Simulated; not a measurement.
**HfZr3Se8: properties of a relaxed candidate**

The task, for HfZr3Se8: see whether it has a gap, which orbitals make up the states near it and how charge is shared, tighten the relaxation and compute its phonons.

Method: DFT PBE, scalar-relativistic, plane waves, PAW.

### Step 1. Starting point

It takes space group P-3m1 (No. 164, trigonal). The conventional cell has a = 3.792 Å, b = 3.792 Å, c = 27.706 Å, α = 90.00°, β = 90.00°, γ = 120.00°. Zr (site symmetry -3m) has 6 Se at 2.70 Å in its first shell of neighbours. Zr (site symmetry 3m) has 6 Se at 2.70 Å in its first shell of neighbours. Hf (site symmetry -3m) has 6 Se at 2.69 Å in its first shell of neighbours. Se (site symmetry 3m) is surrounded by 3 Zr at 2.70 Å. Se (site symmetry 3m) has 3 Hf at 2.69 Å in its first shell of neighbours.

Structure file:

```cif
data_structure
_symmetry_space_group_name_H-M 'P-3m1'
_symmetry_Int_Tables_number 164
_cell_length_a 3.7919
_cell_length_b 3.7919
_cell_length_c 27.7063
_cell_angle_alpha 90.000
_cell_angle_beta 90.000
_cell_angle_gamma 120.000
_cell_volume 345.00
loop_
_atom_site_label
_atom_site_type_symbol
_atom_site_symmetry_multiplicity
_atom_site_Wyckoff_symbol
_atom_site_fract_x
_atom_site_fract_y
_atom_site_fract_z
_atom_site_occupancy
Zr1 Zr 1 a 0.00000 0.00000 0.00000 1
Zr2 Zr 2 c 0.00000 0.00000 0.24878 1
Hf1 Hf 1 b 0.00000 0.00000 0.50000 1
Se1 Se 2 d 0.66667 0.33333 0.19154 1
Se2 Se 2 d 0.66667 0.33333 0.44342 1
Se3 Se 2 d 0.66667 0.33333 0.69398 1
Se4 Se 2 d 0.66667 0.33333 0.94276 1
```

It is the end of an earlier relaxation with the same method, from a generated guess; it needn't be the stable form of this composition. At a tolerance of 0.02 Å it has space group P-3m1 (No. 164); it has 28.75 Å³/atom, an uncorrected energy of -1.36 eV/atom over the elements.

### Step 2. Static run: bands, density of states and charges

input.yaml reads:

```yaml
crystal:
  lattice:
    - [3.7918739931, 0.0, 0.0]
    - [-1.8959369966, 3.283859206, 0.0]
    - [0.0, 0.0, 27.7062703]
  atoms:
    - { symbol: Zr, position: [0.0, 0.0, 0.0] }
    - { symbol: Zr, position: [0.0, 0.0, 0.248783] }
    - { symbol: Zr, position: [0.0, 0.0, 0.751217] }
    - { symbol: Hf, position: [0.0, 0.0, 0.5] }
    - { symbol: Se, position: [0.6666666667, 0.3333333333, 0.191539] }
    - { symbol: Se, position: [0.6666666667, 0.3333333333, 0.443424] }
    - { symbol: Se, position: [0.6666666667, 0.3333333333, 0.693975] }
    - { symbol: Se, position: [0.6666666667, 0.3333333333, 0.942755] }
    - { symbol: Se, position: [0.3333333333, 0.6666666667, 0.057245] }
    - { symbol: Se, position: [0.3333333333, 0.6666666667, 0.306025] }
    - { symbol: Se, position: [0.3333333333, 0.6666666667, 0.556576] }
    - { symbol: Se, position: [0.3333333333, 0.6666666667, 0.808461] }
basis:
  ecutwfc: 420
kpoints:
  mp_grid: { grid: [12, 12, 2] }
  band_path:
    path:
      - [[0.0, 0.0, 0.0], [0.5, 0.0, 0.0], [0.33333333, 0.33333333, 0.0], [0.0, 0.0, 0.0], [0.0, 0.0, 0.5], [0.5, 0.0, 0.5], [0.33333333, 0.33333333, 0.5], [0.0, 0.0, 0.5]]
      - [[0.5, 0.0, 0.5], [0.5, 0.0, 0.0]]
      - [[0.33333333, 0.33333333, 0.5], [0.33333333, 0.33333333, 0.0]]
    npoints: 10
hamiltonian:
  xc: pbe
scf:
  occupations: { method: gaussian, width: 0.02 }
  n_extra_bands: 30
output:
  forces: true
  stress: true
  eigenvalues: true
  populations: true
  dos: { projected: true, de: 0.02, nscf_kmesh: { grid: [18, 18, 3] } }
  bader: false
  write_density: true
  write_potential: true
  elf: true
  volumetric_format: npy
```

Launch:

```bash
> dft run input.yaml --threads 4 --pin off --max-ram 8192MiB --backend cpu --events-out ev --progress --plain --runs-dir out
```

What it wrote:

```text
Warning: RAYON_NUM_THREADS=4 ignored (pool sized by the plan → 4); use --threads N
scf.n_extra_bands = 30 over 95 filled bands (N_el = 190.0): the run solves 125 bands
Engine: dft, aarch64-unknown-linux-gnu
Pseudopotentials: kind: paw
Pseudopotential: Zr, paw, valence charge 12, recommended cutoff 420 eV (normal), Zr.paw
Pseudopotential: Hf, paw, valence charge 26, recommended cutoff 420 eV (normal), Hf.paw
Pseudopotential: Se, paw, valence charge 16, recommended cutoff 420 eV (normal), Se.paw
Functional definition: PBE
  parameter kappa = 0.804
  parameter beta = 0.06672455060314922
  exchange = pbe_x(kappa = kappa, mu = beta*pi^2/3)
  correlation = pbe_c(beta = beta)
Crystal: 12 atoms, lattice volume = 344.998 Å³
Basis set: ecut = 420 eV, 6753 PW (Γ), exchange–correlation on 54×54×384 points (8 copies of the dense FFT grid, shifted against one another)
Bands: 125, of which v1, the nominal top of the filled ones, is band 95 counted from 1 (94 counted from 0)
Symmetry: 12 space group operations
Space group: P-3m1 (ITA 164), of the structure as read, at distance tolerance 7.0e-5 Å
k-points: 38 of 288
Non-local potential: Zr, projectors of the file, l = 0: 3, l = 1: 2, l = 2: 2, l = 3: 2
Non-local potential: Hf, projectors of the file, l = 0: 3, l = 1: 2, l = 2: 2, l = 3: 3
Non-local potential: Se, projectors of the file, l = 0: 2, l = 1: 2, l = 2: 3, l = 3: 1
PAW form: soft (Blöchl's): semilocal exchange-correlation on the pseudo side does not see the compensation charge
PAW one-centre angular grid: Zr, 590 points (default); XC on 64 Gauss nodes
PAW one-centre angular grid: Hf, 590 points (default); XC on 64 Gauss nodes
PAW one-centre angular grid: Se, 590 points (default); XC on 64 Gauss nodes
Initial density: superposition of atomic densities (neutral atoms: chi_scale 0, normalization atom), corrected by the library's trained network
Initial wavefunctions: pseudopotential atomic-orbital guess
Functional: x = pbe(κ = 0.804, μ = 0.2195149727645171), c = pbe(β = 0.06672455060314922)
SCF iter   1: F=—  HF=-72041.766287 eV  |F-HF|=—  |Δ(HF+E_count)|=         —  Δρ=1.27e-3  dr2=1.01e-2  ethr=1.77e-3  ⟨swp⟩=5.7  Hψ=15712  notcnv=0  defer=351
preconditioner: auto → Resta (q_TF=auto, 2.470 Å⁻¹)  ε∞=3.8  [insulator: Δε(μ)=0.418 eV  Ē_g=10.610 eV  σ=0.020 eV  W_gap=1.00  n_scr=98 (ndim 8)  ℏωp=17.7 eV  f_vac=0.188  D(μ)=0.00/eV (n_scr^D=0)  ε∞_Penn≈3.8]
SCF iter   2: F=—  HF=-72041.765574 eV  |F-HF|=—  |Δ(HF+E_count)|=   7.13e-4  Δρ=7.49e-4  dr2=1.67e-3  ethr=5.32e-6  ⟨swp⟩=2.0  Hψ=7416  notcnv=0  defer=830
SCF iter   3: F=—  HF=-72041.766149 eV  |F-HF|=—  |Δ(HF+E_count)|=   5.75e-4  Δρ=3.81e-4  dr2=6.79e-4  ethr=8.81e-7  ⟨swp⟩=2.0  Hψ=4737  notcnv=0  defer=830
SCF iter   4: F=—  HF=-72041.766574 eV  |F-HF|=—  |Δ(HF+E_count)|=   4.25e-4  Δρ=1.21e-4  dr2=3.04e-4  ethr=3.57e-7  ⟨swp⟩=2.0  Hψ=4856  notcnv=0  defer=830
SCF iter   5: F=—  HF=-72041.766565 eV  |F-HF|=—  |Δ(HF+E_count)|=   8.90e-6  Δρ=5.77e-5  dr2=2.40e-5  ethr=1.60e-7  ⟨swp⟩=2.0  Hψ=4682  notcnv=0  defer=830
SCF iter   6: F=—  HF=-72041.766758 eV  |F-HF|=—  |Δ(HF+E_count)|=   1.93e-4  Δρ=2.14e-5  dr2=3.52e-6  ethr=1.26e-8  ⟨swp⟩=2.0  Hψ=5304  notcnv=0  defer=830
SCF iter   7: F=—  HF=-72041.766759 eV  |F-HF|=—  |Δ(HF+E_count)|=   7.10e-7  Δρ=9.52e-6  dr2=5.87e-7  ethr=1.85e-9  ⟨swp⟩=2.0  Hψ=7432  notcnv=0  defer=830
SCF iter   8: F=—  HF=-72041.766759 eV  |F-HF|=—  |Δ(HF+E_count)|=   8.48e-9  Δρ=6.10e-6  dr2=1.76e-7  ethr=3.09e-10  ⟨swp⟩=2.7  Hψ=7448  notcnv=0  defer=830
SCF iter   9: F=-72041.766759 eV  HF=-72041.766759 eV  |F-HF|=7.54e-9  |Δ(HF+E_count)|=   6.95e-8  Δρ=1.65e-6  dr2=1.59e-8  ethr=5.26e-11  ⟨swp⟩=15.2  Hψ=34212  notcnv=0
SCF 1 converged in 9 iterations: F = -72041.766759 eV  dr2 = 1.59e-8
NSCF: frozen V_eff on 93 k-points
NSCF: frozen V_eff on 101 k-points
SCF converged after 9 iterations
Free energy (F): -72041.766759 eV
Harris-Foulkes:  -72041.766759 eV  (|F-HF|=7.54e-9)
Internal energy: -72041.766759 eV  (E = F + TS)
E sigma→0 (E₀):  -72041.766759 eV
Fermi energy:    7.736418 eV
--- Per-component energies (eV) ---
  E_band       = -3905.936562
  E_kinetic    = 2363.998431
  E_local      = -38404.562114  (includes V_loc(G=0)·N_el)
  E_nonlocal   = -5778.860365
  E_hartree    = 18297.462638
  E_xc         = -1619.961120
  E_vxc        = -1625.572141  (∫ρ·V_xc dr)
  E_paw        = -31074.033184  (= ΣΔE_a)
  E_vpaw       = 2944.140739  (= ΣTr[D̂ρ^β])
  E_aug_tail   = -0.004678  (compensation charges beyond the density's cutoff)
  E_ewald      = -15825.806368
  E_smearing   = -0.000000  (= −TS)
  E_closure    = 0.000000  (closes the sum)
  Σ components = -72041.766759   (vs F -72041.766759, Δ=0.00e0)
--- Forces (eV/Å), atoms counted from 1 ---
  atom   1  Zr    -0.00000000    -0.00000000     0.00000000
  atom   2  Zr    -0.00000000    -0.00000000    -0.00023740
  atom   3  Zr     0.00000000     0.00000000     0.00023740
  atom   4  Hf     0.00000000     0.00000000     0.00000000
  atom   5  Se    -0.00000000    -0.00000000    -0.00111573
  atom   6  Se    -0.00000000    -0.00000000    -0.00132252
  atom   7  Se    -0.00000000    -0.00000000    -0.00107140
  atom   8  Se    -0.00000000    -0.00000000    -0.00104968
  atom   9  Se     0.00000000     0.00000000     0.00104968
  atom  10  Se     0.00000000     0.00000000     0.00107140
  atom  11  Se     0.00000000     0.00000000     0.00132252
  atom  12  Se     0.00000000     0.00000000     0.00111573
  max |Σ_I F_I| component: 4.63e-18 eV/Å
--- Stress (GPa, compression-positive) ---
        0.003988       0.000000      -0.000000
        0.000000       0.003988      -0.000000
       -0.000000      -0.000000       0.009153
  P = ⅓ Tr σ = 0.0057 GPa (0.057 kbar)
--- Band table (eV; the first three rows and the last of 38) ---
  k-point 0: bands = ["-55.0822", "-41.9345", "-41.9345", "-41.9341", "-39.2910", "-39.2910", "-39.2907", "-39.2907", "-39.2854", "-39.2854", "-39.2852", "-39.2852", "-39.2851", "-39.2851", "-39.2851", "-39.2851", "-39.2845", "-39.2845", "-39.2842", "-39.2842", "-39.2832", "-39.2832", "-39.2832", "-39.2832", "-39.2824", "-39.2822", "-39.2789", "-39.2789", "-39.2787", "-39.2787", "-39.2787", "-39.2787", "-39.2787", "-39.2787", "-39.2785", "-39.2784", "-39.2783", "-39.2783", "-39.2768", "-39.2768", "-39.2768", "-39.2768", "-39.2761", "-39.2761", "-23.7204", "-23.6558", "-23.6558", "-19.9685", "-19.9685", "-19.9681", "-19.8638", "-19.8638", "-19.8638", "-19.8638", "-19.8634", "-19.8634", "-5.6854", "-5.4376", "-5.4114", "-5.3801", "-5.1648", "-5.0561", "-5.0301", "-5.0301", "-5.0260", "-5.0260", "-5.0250", "-4.5877", "-4.5386", "-4.5156", "-4.4717", "3.0898", "3.3389", "3.4515", "3.6934", "5.0282", "5.0282", "5.0344", "5.0344", "5.0375", "5.0375", "5.0424", "5.0424", "5.8695", "6.4056", "6.4203", "6.9861", "7.4813", "7.4813", "7.5015", "7.5015", "7.5122", "7.5122", "7.5310", "7.5310", "8.6411", "8.6411", "8.6435", "8.6435", "8.6461", "8.6461", "9.0025", "9.0025", "9.0944", "9.2746", "9.3462", "9.4961", "11.8674", "11.9413", "11.9413", "11.9876", "11.9876", "12.0306", "12.0306", "12.4706", "12.4706", "12.4877", "12.6233", "12.7633", "12.8710", "12.9123", "12.9655", "13.5979", "14.9847", "16.1909"]
  k-point 1: bands = ["-55.0822", "-41.9345", "-41.9345", "-41.9341", "-39.2910", "-39.2910", "-39.2907", "-39.2907", "-39.2854", "-39.2854", "-39.2852", "-39.2852", "-39.2851", "-39.2851", "-39.2851", "-39.2851", "-39.2845", "-39.2845", "-39.2842", "-39.2842", "-39.2832", "-39.2832", "-39.2832", "-39.2832", "-39.2824", "-39.2822", "-39.2789", "-39.2789", "-39.2787", "-39.2787", "-39.2787", "-39.2787", "-39.2787", "-39.2787", "-39.2785", "-39.2784", "-39.2783", "-39.2783", "-39.2768", "-39.2768", "-39.2768", "-39.2768", "-39.2761", "-39.2761", "-23.7204", "-23.6558", "-23.6558", "-19.9685", "-19.9685", "-19.9681", "-19.8638", "-19.8638", "-19.8638", "-19.8638", "-19.8634", "-19.8634", "-5.6854", "-5.4391", "-5.4083", "-5.3818", "-5.1647", "-5.0561", "-5.0301", "-5.0301", "-5.0260", "-5.0260", "-5.0250", "-4.5813", "-4.5559", "-4.4985", "-4.4780", "3.0999", "3.2851", "3.5380", "3.6487", "5.0285", "5.0285", "5.0332", "5.0332", "5.0390", "5.0390", "5.0418", "5.0418", "6.0121", "6.0525", "6.7981", "6.8172", "7.4833", "7.4833", "7.4954", "7.4954", "7.5187", "7.5187", "7.5284", "7.5284", "8.6411", "8.6411", "8.6435", "8.6435", "8.6461", "8.6461", "9.0025", "9.0025", "9.1345", "9.2155", "9.3710", "9.4943", "11.9427", "11.9427", "11.9480", "11.9843", "11.9843", "12.0324", "12.0324", "12.1815", "12.4706", "12.4706", "12.7619", "12.8588", "12.9184", "12.9525", "13.1366", "13.2592", "15.3904", "15.4637"]
  k-point 2: bands = ["-55.0820", "-41.9339", "-41.9339", "-41.9334", "-39.2909", "-39.2909", "-39.2907", "-39.2906", "-39.2854", "-39.2853", "-39.2852", "-39.2852", "-39.2851", "-39.2851", "-39.2851", "-39.2851", "-39.2845", "-39.2845", "-39.2842", "-39.2842", "-39.2831", "-39.2831", "-39.2831", "-39.2831", "-39.2823", "-39.2822", "-39.2789", "-39.2789", "-39.2787", "-39.2787", "-39.2787", "-39.2787", "-39.2787", "-39.2787", "-39.2785", "-39.2784", "-39.2783", "-39.2783", "-39.2768", "-39.2768", "-39.2767", "-39.2767", "-39.2761", "-39.2761", "-23.7187", "-23.6637", "-23.6575", "-19.9656", "-19.9656", "-19.9652", "-19.8761", "-19.8761", "-19.8757", "-19.8664", "-19.8664", "-19.8660", "-5.6240", "-5.3771", "-5.3513", "-5.3203", "-5.1576", "-5.0556", "-5.0299", "-5.0299", "-5.0260", "-5.0258", "-5.0221", "-4.5834", "-4.5359", "-4.5145", "-4.4728", "3.1762", "3.4233", "3.5340", "3.7734", "4.7559", "4.8327", "4.8436", "4.8751", "5.0605", "5.0655", "5.0731", "5.0764", "6.1544", "6.5653", "6.5874", "6.8927", "6.9257", "6.9425", "6.9643", "7.0837", "7.2418", "7.2435", "7.2752", "7.2790", "8.7134", "8.7142", "8.7170", "8.9158", "8.9183", "8.9208", "9.0193", "9.2376", "9.2630", "9.4410", "9.5352", "9.7529", "11.5508", "11.5692", "11.5797", "11.8860", "11.9295", "11.9319", "11.9860", "12.2678", "12.4198", "12.8317", "12.9642", "13.4260", "13.4728", "13.5019", "13.5227", "13.8694", "15.1759", "16.0426"]
  k-point 37: bands = ["-55.0786", "-41.9233", "-41.9233", "-41.9228", "-39.2908", "-39.2906", "-39.2906", "-39.2902", "-39.2853", "-39.2852", "-39.2852", "-39.2850", "-39.2850", "-39.2844", "-39.2844", "-39.2844", "-39.2843", "-39.2843", "-39.2841", "-39.2830", "-39.2830", "-39.2825", "-39.2819", "-39.2819", "-39.2810", "-39.2810", "-39.2787", "-39.2787", "-39.2787", "-39.2785", "-39.2785", "-39.2785", "-39.2785", "-39.2785", "-39.2781", "-39.2781", "-39.2779", "-39.2779", "-39.2766", "-39.2766", "-39.2765", "-39.2765", "-39.2757", "-39.2757", "-23.7366", "-23.7366", "-23.6921", "-19.9872", "-19.9872", "-19.9872", "-19.9872", "-19.9868", "-19.9868", "-19.9197", "-19.9197", "-19.9193", "-5.0791", "-5.0791", "-5.0484", "-5.0412", "-5.0336", "-5.0336", "-5.0193", "-4.3939", "-4.3939", "-4.3723", "-4.3723", "-4.3720", "-4.3720", "-4.3707", "-4.3707", "3.5290", "3.9549", "3.9549", "4.0592", "4.0639", "4.0639", "4.0897", "4.0897", "4.1067", "4.1067", "4.1075", "4.1516", "5.3618", "5.3618", "5.3636", "5.3700", "5.3700", "5.4468", "5.4468", "5.4575", "5.4575", "5.4669", "5.5711", "5.6240", "9.3782", "9.3851", "9.3930", "9.6615", "9.8534", "9.8534", "9.9205", "9.9205", "10.0167", "10.0167", "10.3753", "10.3753", "11.7529", "11.7529", "11.8756", "11.8756", "12.0922", "12.0922", "12.5008", "12.5008", "13.9221", "14.2566", "14.8113", "14.9785", "15.1245", "15.1245", "15.1584", "15.1584", "15.8390", "15.9769"]
--- Löwdin populations: 12 sites ---
  site symbol       q [e]
     0     Zr     11.2496
     1     Zr     11.2493
     2     Zr     11.2493
     3     Hf     25.2549
     4     Se     16.3102
     5     Se     16.3000
     6     Se     16.3110
     7     Se     16.3101
     8     Se     16.3101
     9     Se     16.3110
    10     Se     16.3000
    11     Se     16.3102
  spilling = 0.002811 (of n_electrons = 190.000000)
```

Wall time 2.3 min (4 threads of Arm Neoverse V1, shared host); peak memory 3 GiB.

By site:

```
atom  Löwdin electrons
 Zr1             11.25
 Zr2             11.25
 Zr3             11.25
 Hf4             25.25
 Se5             16.31
 Se6             16.30
 Se7             16.31
 Se8             16.31
 Se9             16.31
Se10             16.31
Se11             16.30
Se12             16.31
```

The Löwdin counts miss 0.53 of the 190 electrons, which the atomic orbitals do not span, so they are no charges.

bands.tsv at the labelled points (eV, zero at the valence-band top; the bands nearest the gap):

| point | band 92 | band 93 | band 94 | band 95 | band 96 | band 97 | band 98 | band 99 |
| --- | --- | --- | --- | --- | --- | --- | --- | --- |
| Γ | -0.02 | -0.02 | 0.00 | 0.00 | 1.11 | 1.11 | 1.11 | 1.11 |
| M | -1.21 | -1.09 | -1.06 | -1.03 | 0.41 | 0.47 | 0.51 | 0.67 |
| K | -2.06 | -2.04 | -1.98 | -1.90 | 1.85 | 1.85 | 1.86 | 2.13 |
| Γ | -0.02 | -0.02 | 0.00 | 0.00 | 1.11 | 1.11 | 1.11 | 1.11 |
| A | -0.01 | -0.01 | 0.00 | 0.00 | 1.11 | 1.11 | 1.11 | 1.11 |
| L | -1.21 | -1.10 | -1.06 | -1.03 | 0.42 | 0.46 | 0.52 | 0.67 |
| H | -2.07 | -2.06 | -1.96 | -1.91 | 1.85 | 1.85 | 1.86 | 2.13 |
| A | -0.01 | -0.01 | 0.00 | 0.00 | 1.11 | 1.11 | 1.11 | 1.11 |
| L | -1.21 | -1.10 | -1.06 | -1.03 | 0.42 | 0.46 | 0.52 | 0.67 |
| M | -1.21 | -1.09 | -1.06 | -1.03 | 0.41 | 0.47 | 0.51 | 0.67 |
| H | -2.07 | -2.06 | -1.96 | -1.91 | 1.85 | 1.85 | 1.86 | 2.13 |
| K | -2.06 | -2.04 | -1.98 | -1.90 | 1.85 | 1.85 | 1.86 | 2.13 |

Highest filled and lowest empty level along the path:

```
distance (1/Å)  highest filled (eV)  lowest empty (eV)
          0.00                 0.00               1.11
          0.38                -0.47               0.96
          0.77                -1.05               0.49
          1.07                -1.28               0.60
          1.29                -1.58               1.35
          1.51                -1.90               1.85
          1.95                -1.03               1.44
          2.39                -0.40               1.31
          2.64                 0.00               1.11
          2.68                 0.00               1.11
          2.73                 0.00               1.11
          3.11                -0.48               0.96
          3.49                -1.05               0.48
          3.79                -1.28               0.61
          4.02                -1.59               1.35
          4.24                -1.91               1.85
          4.68                -1.04               1.44
          5.12                -0.48               1.31
          5.35                -1.03               0.42
          5.40                -1.03               0.41
          5.44                -1.03               0.41
          5.48                -1.91               1.85
          5.52                -1.90               1.85
          5.57                -1.90               1.85
```

Counts of states by energy window (eV from the valence-band top), total and by projection:

```
from  to  total  Zr 4d  Hf 5d  Se 4p
  -4  -3  12.20   1.95   0.48   8.68
  -3  -2  17.05   3.77   1.21  11.42
  -2  -1  11.12   0.94   0.29   9.43
  -1   0   4.22   0.30   0.08   3.76
   0   1   2.42   1.53   0.28   0.47
   1   2   7.78   4.61   1.36   1.51
   2   3  12.02   7.99   1.57   2.04
   3   4   5.02   1.78   1.53   1.12
   4   5  10.51   4.17   1.31   3.41
   5   6   4.49   0.60   0.69   0.90
```

Below -4 eV lie 145 or so more states.

Density in a lattice plane of the grid's cell (edges 3.79 and 27.71 Å, at 0.000 of the third edge), which holds Zr and Hf.

Values in e/Å³, 12 rows by 6 columns:
```
 0.03  0.04  0.12  0.18  0.12  0.05
 0.03  0.05  0.12  0.19  0.12  0.05
 2.86  2.75  0.20  0.13  0.20  2.75
 0.03  0.04  0.11  0.17  0.11  0.04
 0.03  0.04  0.11  0.17  0.11  0.04
33.97  6.42  0.21  0.13  0.21  6.42
 0.03  0.04  0.11  0.17  0.11  0.04
 0.03  0.04  0.11  0.17  0.11  0.04
 2.86  2.75  0.20  0.13  0.20  2.75
 0.03  0.05  0.12  0.19  0.12  0.05
 0.03  0.05  0.12  0.18  0.12  0.04
 2.65  2.80  0.20  0.13  0.20  2.80
```
Columns run along the first of these edges and rows up along the second, over one cell in 6 and 12 even steps from the bottom left corner. Atoms in the plane (fractional): Zr at (0.00, 0.00), Zr at (0.00, 0.25), Zr at (0.00, 0.75), Hf at (0.00, 0.50).

ELF in the same plane.

Ten even steps from ' ' (0.00) to '@' (0.79):
```
  ::%%@@%%::
    --++--  
    --**--  
  ::%%@@%%::
  @@..::..@@
  ::%%@@%%::
    --++--  
    --++--  
  ::%%@@%%::
@@@@..--..@@
  ::%%@@%%::
    --++--  
    --++--  
  ::%%@@%%::
  @@..::..@@
  ::%%@@%%::
    --**--  
    --++--  
  ::%%@@%%::
  @@..::..@@
```
Columns run along the first of these edges and rows up along the second, over one cell in 6 and 20 even steps from the bottom left corner. Atoms in the plane (fractional): Zr at (0.00, 0.00), Zr at (0.00, 0.25), Zr at (0.00, 0.75), Hf at (0.00, 0.50).

Both are smooth fields of the valence electrons: close to the nuclei they are not physical.

Maxima of ELF outside the ion cores: 0.86 beside Se, off the lines to its neighbours, 0.9 Å from Se.

(Continued in part 2 of 3.)
